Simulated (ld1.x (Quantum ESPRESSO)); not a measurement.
# Ne: related potentials compared, part 2 of 2

Aim: generate and test one potential in full, then change a few of its settings and see what happens to hardness, ghosts and transferability.

ld1.x (Quantum ESPRESSO) 7.5; first potential PBE, non-relativistic. Step numbers count through all parts.

### Step 6. Variant: local potential all-electron potential smoothed inside 1.00 bohr (lloc = -1); core …

In full, the change is: local potential all-electron potential smoothed inside 1.00 bohr (lloc = -1); core correction Bessel-smoothed model core inside 0.40 bohr (was Bessel-smoothed model core, default radius (core density twice the valence density)).

File Ne.in:

```
 &input
   title='Ne', zed=10., rel=0, dft='PBE', iswitch=3,
   config='[He] 2s2 2p6',
   nld=2, rlderiv=1.20, eminld=-5.0, emaxld=5.0, deld=0.02
 /
 &inputp
   pseudotype=3, lpaw=.true., tm=.true., lloc=-1, rcloc=1.00,
   nlcc=.true., new_core_ps=.true., rcore=0.40,
   which_augfun='PSQ', rmatch_augfun_nc=.true.,
   file_pseudopw='Ne.UPF', file_wfcaegen='ae.wfc', file_wfcncgen='nc.wfc', file_beta='beta', file_chi='chi', file_wfcusgen='us.wfc'
 /
4
2S  1  0   2.00   0.00  0.40  0.50  0.0
2S  1  0   0.00  -1.85  0.40  0.50  0.0
2P  2  1   6.00   0.00  0.90  1.10  0.0
2P  2  1   0.00  -0.55  0.90  1.10  0.0
 &test
   configts(1)='2s2 2p6'
 /
```

Command:

```console
$ ld1.x < Ne.in > Ne.out
```

The output, Ne.out (without the banner and most projector matrices):

```text
     Program LD1 v.7.5
     [... all-electron run as in step 2 ...]


     --------------------- Generating PAW atomic setup --------------------

      Generating local potential from pseudized AE potential:
      Matching radius rcloc =   1.0000

      Local pseudo, rcloc= 0.997 Estimated cut-off energy=    24.97 Ry

      Computing core charge for nlcc:

       r > 0.40 : true rho core
      Core charge pseudized with two Bessel functions
      Integrated core pseudo-charge :   0.66
      Wfc-us  2S rcutus= 0.495  Estimated cut-off energy=   167.14 Ry
      Wfc-us  2S rcutus= 0.495  Estimated cut-off energy=   168.12 Ry
      Wfc-us  2P rcutus= 1.102  Estimated cut-off energy=    64.45 Ry
      Wfc-us  2P rcutus= 1.102  Estimated cut-off energy=    66.49 Ry

     Required augmentation: PSQ   radius:    1.100000

     Q pseudized with Bessel functions
     Expected ecutrho=    1084.5766 due to l1=  0   l2=  1

     Estimated PAW energy =  -81.953500 Ryd

     The PAW screened D coefficients
     0.39317     0.56455     0.00000     0.00000
     0.56455     0.80759     0.00000     0.00000
     0.00000     0.00000    -1.60631    -0.98646
     0.00000     0.00000    -0.98646    -0.60465

     The PAW descreened D coefficients (US)
     0.68490     0.95456     0.00000     0.00000
     0.95456     1.32884     0.00000     0.00000
     0.00000     0.00000     0.54692     0.39550
     0.00000     0.00000     0.39550     0.28037

     ------------------- End of pseudopotential generation -------------------

     [... all-electron run as in step 2 ...]


     Computing logarithmic derivative in   1.19564
     Computing logarithmic derivative in   1.19564
     Computing the partial wave expansion
     R is outside the sphere for l=    0 j= 0.00
     R is outside the sphere for l=    0 j= 0.00
     R is outside the sphere for l=    1 j= 0.00
     R is outside the sphere for l=    1 j= 0.00

     ---------------------- Testing the pseudopotential ----------------------

     Ne

     atomic number is 10.00   valence charge is  8.00
     dft = SLA  PW   PBX  PBC   lsd =0 sic =0 latt =0  beta=0.20 tr2=1.0E-14
     mesh =1113 r(mesh) =  99.22747 xmin = -7.00 dx = 0.01250

     n l     nl             e AE (Ry)        e PS (Ry)    De AE-PS (Ry)
     1 0     2S   1( 2.00)       -2.66637       -2.66637       -0.00000
     2 1     2P   1( 6.00)       -0.98102       -0.98102       -0.00000

     eps = 5.8E-16  iter =  3

     Etot =    -257.733736 Ry,    -128.866868 Ha,   -3506.646116 eV
     Etotps =   -81.953500 Ry,     -40.976750 Ha,   -1115.034173 eV

     Ekin =      72.572896 Ry,      36.286448 Ha,     987.404552 eV
     Encl =    -192.008984 Ry,     -96.004492 Ha,   -2612.415311 eV
     Ehrt =      62.232487 Ry,      31.116243 Ha,     846.716114 eV
     Ecxc =     -24.749899 Ry,     -12.374949 Ha,    -336.739528 eV
     (Ecc =      -1.800665 Ry,      -0.900332 Ha,     -24.499294 eV)

     ---------------------- End of pseudopotential test ----------------------
```

It took 1.9 s on 1 thread, shared host. This counts the later configuration tests of the new file too.

The test run was repeated on this file; only its results are given.

The tests as a table, with energies relative to 2s2 2p6.

```tsv
valence configuration	charge	ΔE all-electron (eV)	error AE − PS (meV)
2s2 2p5	+1	22.491	-3.1
2s2 2p4	+2	65.772	-29
2s2 2p3	+3	133.210	-105
2s2 2p2	+4	227.835	-221
2s2 2p5.5	+0.5	8.875	-0.3
2s1 2p6	+1	45.749	-2.5
```

With this change the loose cutoff is 160 Ry, the largest error in the tests that it solved is -221 meV (2s2 2p2), there is no bound ghost and the overlap operator is now positive definite.

### Step 7. Variant: reference 2s2 2p5; local potential all-electron potential smoothed inside 1.00 bohr …

In full, the change is: reference 2s2 2p5; local potential all-electron potential smoothed inside 1.00 bohr (lloc = -1).

File Ne.in:

```
 &input
   title='Ne', zed=10., rel=0, dft='PBE', iswitch=3,
   config='[He] 2s2 2p5',
   nld=2, rlderiv=1.20, eminld=-6.0, emaxld=5.0, deld=0.02
 /
 &inputp
   pseudotype=3, lpaw=.true., tm=.true., lloc=-1, rcloc=1.00,
   nlcc=.true., new_core_ps=.true.,
   which_augfun='PSQ', rmatch_augfun_nc=.true.,
   file_pseudopw='Ne.UPF', file_wfcaegen='ae.wfc', file_wfcncgen='nc.wfc', file_beta='beta', file_chi='chi', file_wfcusgen='us.wfc'
 /
4
2S  1  0   2.00   0.00  0.40  0.50  0.0
2S  1  0   0.00  -1.85  0.40  0.50  0.0
2P  2  1   5.00   0.00  0.90  1.10  0.0
2P  2  1   0.00  -0.55  0.90  1.10  0.0
 &test
   configts(1)='2s2 2p5'
 /
```

Command:

```console
$ ld1.x < Ne.in > Ne.out
```

What the program wrote to Ne.out (without the banner and most projector matrices):

```text
     Program LD1 v.7.5
     --------------------------- All-electron run ----------------------------

     Ne

     atomic number is 10.00
     dft =PBE   lsd =0 sic =0 latt =0  beta=0.20 tr2=1.0E-14
     Exchange-correlation= PBE
                           (   1   4   3   4   0   0   0)
     mesh =1113 r(mesh) =  99.22747 a.u. xmin = -7.00 dx = 0.01250
     1 Ry =  13.60569312 eV

     n l     nl                  e(Ry)          e(Ha)          e(eV)
     1 0     1S 1( 2.00)       -62.6402       -31.3201      -852.2632
     2 0     2S 1( 2.00)        -4.0801        -2.0401       -55.5132
     2 1     2P 1( 5.00)        -2.3731        -1.1866       -32.2883

     final scf error:  2.5E-15 reached in  16 iterations

     Etot =    -256.080695 Ry,    -128.040348 Ha,   -3484.155354 eV

     Ekin =     255.534962 Ry,     127.767481 Ha,    3476.730269 eV
     Encl =    -605.555666 Ry,    -302.777833 Ha,   -8239.004561 eV
     Eh   =     117.549284 Ry,      58.774642 Ha,    1599.339484 eV
     Exc  =     -23.609275 Ry,     -11.804637 Ha,    -321.220546 eV

     normalization and overlap integrals

     s(1S/1S) =  1.000000  <r> =   0.1582  <r2> =    0.0337  r(max) =   0.1025
     s(2S/2S) =  1.000000  <r> =   0.8654  <r2> =    0.9046  r(max) =   0.6770
     s(2P/2P) =  1.000000  <r> =   0.8836  <r2> =    1.0111  r(max) =   0.6050

     ------------------------ End of All-electron run ------------------------

     --------------------- Generating PAW atomic setup --------------------

      Generating local potential from pseudized AE potential:
      Matching radius rcloc =   1.0000

      Local pseudo, rcloc= 0.997 Estimated cut-off energy=    23.93 Ry

      Computing core charge for nlcc:

       r > 0.25 : true rho core
      Core charge pseudized with two Bessel functions
      Integrated core pseudo-charge :   1.50
      Wfc-us  2S rcutus= 0.495  Estimated cut-off energy=   167.39 Ry
      Wfc-us  2S rcutus= 0.495  Estimated cut-off energy=   170.14 Ry
      Wfc-us  2P rcutus= 1.102  Estimated cut-off energy=    65.03 Ry
      Wfc-us  2P rcutus= 1.102  Estimated cut-off energy=    79.54 Ry

     Required augmentation: PSQ   radius:    1.100000

     Q pseudized with Bessel functions
     Expected ecutrho=    1088.1707 due to l1=  0   l2=  1

     Estimated PAW energy =  -80.300991 Ryd

     The PAW screened D coefficients
     0.37562     0.58316     0.00000     0.00000
     0.58316     0.87921     0.00000     0.00000
     0.00000     0.00000    -2.12183    -1.30031
     0.00000     0.00000    -1.30031    -0.78377

     The PAW descreened D coefficients (US)
     0.64852     0.92446     0.00000     0.00000
     0.92446     1.30461     0.00000     0.00000
     0.00000     0.00000     0.59655     0.60438
     0.00000     0.00000     0.60438     0.53226

     ------------------- End of pseudopotential generation -------------------

     [... the all-electron block is printed once more ...]


     Computing logarithmic derivative in   1.19564
     Computing logarithmic derivative in   1.19564
     Computing the partial wave expansion
     R is outside the sphere for l=    0 j= 0.00
     R is outside the sphere for l=    0 j= 0.00
     R is outside the sphere for l=    1 j= 0.00
     R is outside the sphere for l=    1 j= 0.00

     ---------------------- Testing the pseudopotential ----------------------

     Ne

     atomic number is 10.00   valence charge is  8.00
     dft = SLA  PW   PBX  PBC   lsd =0 sic =0 latt =0  beta=0.20 tr2=1.0E-14
     mesh =1113 r(mesh) =  99.22747 xmin = -7.00 dx = 0.01250

     n l     nl             e AE (Ry)        e PS (Ry)    De AE-PS (Ry)
     1 0     2S   1( 2.00)       -4.08014       -4.08014        0.00000
     2 1     2P   1( 5.00)       -2.37315       -2.37315        0.00000

     eps = 6.8E-17  iter =  1

     Etot =    -256.080695 Ry,    -128.040348 Ha,   -3484.155354 eV
     Etotps =   -80.300991 Ry,     -40.150496 Ha,   -1092.550642 eV

     Ekin =      70.961171 Ry,      35.480586 Ha,     965.475917 eV
     Encl =    -179.074954 Ry,     -89.537477 Ha,   -2436.438875 eV
     Ehrt =      51.422067 Ry,      25.711033 Ha,     699.632862 eV
     Ecxc =     -23.609275 Ry,     -11.804637 Ha,    -321.220546 eV
     (Ecc =      -6.717799 Ry,      -3.358900 Ha,     -91.400313 eV)

     ---------------------- End of pseudopotential test ----------------------
```

It took 2.6 s on 1 thread, shared host. This counts the later configuration tests of the new file too.

The new file went through the configuration test as well (its log is not shown).

File Ne.test.in:

```
 &input
   title='Ne', zed=10., rel=0, dft='PBE', iswitch=2,
   config='[He] 2s2 2p5'
 /
 &test
   file_pseudo='Ne.UPF', nconf=7,
   configts(1)='2s2 2p5',
   configts(2)='2s2 2p6',
   configts(3)='2s2 2p4',
   configts(4)='2s2 2p3',
   configts(5)='2s1 2p6',
   configts(6)='2s2 2p2',
   configts(7)='2s2 2p5.5'
 /
```

Excitation and ionisation energies from 2s2 2p5, with the error of the potential. The frozen-core shift comes from a second all-electron run, not shown, with the core orbitals held at their reference shape; it is that run's ΔE less the relaxed one.

```csv
valence configuration,charge,ΔE all-electron (eV),error AE − PS (meV),frozen-core shift (meV)
2s2 2p6,0,-22.491,+0.2,0.0
2s2 2p4,+2,43.282,-0.3,+0.3
2s2 2p3,+3,110.719,-2.6,+2.3
2s1 2p6,+1,23.258,-0.3,+0.4
2s2 2p2,+4,205.344,-9.6,+9.2
2s2 2p5.5,+0.5,-13.615,+0.1,0.0
```

With this change the loose cutoff is 160 Ry, the largest error in the tests that it solved is -9.6 meV (2s2 2p2), there is no bound ghost and the overlap operator is now positive definite.

### Step 8. All runs side by side

What follows sums up all 2 parts.

Cutoffs, loose and tight: the cutoffs (Ry, on a coarse ladder) from which the occupation-weighted sum of valence levels, in a spherical-Bessel basis at the reference potential, stays within 10 and 1 mRy of its value at 400 Ry; empty and scattering waves don't count. Test errors are all-electron less pseudo; runs with another core, reference, functional or relativity have tests of their own. The phase difference is the largest within 1 Ry of zero, over the channels with partial waves. A dash means not determined.

```tsv
change	outcome	cutoff, loose	cutoff, tight	bound ghosts	largest test error (meV)	phase difference near zero (rad)	lowest overlap eigenvalue (Bessel basis)
first potential	generated, overlap not positive	–	–	not determined	+0.8 (5 tests unsolved)	0.000	-4.767
local potential all-electron potential smoothed inside 1.00 bohr (lloc = -1); core correction Bessel-smoothed model core inside 0.40 bohr (was Bessel-smoothed model core, default radius (core density twice the valence density))	generated	160 Ry	300 Ry	none	-221	0.000	0.694
reference 2s2 2p5; local potential all-electron potential smoothed inside 1.00 bohr (lloc = -1)	generated	160 Ry	300 Ry	none	-9.6	0.000	0.689
```

What this shows: The first potential's overlap operator isn't positive, which rules it out; the variant "local potential all-electron potential smoothed inside 1.00 bohr (lloc = -1) …" cures that.

The first potential by itself. The overlap operator is not positive definite in s, so a plane-wave run would break down once the basis is large enough. The worst unpolarised test, 2s2 2p5, is off by 0.8 meV on 22.5 eV; by total energies transferability rates as very good where solved. The test run broke off, so later configurations gave nothing; the verdict rests on few tests.
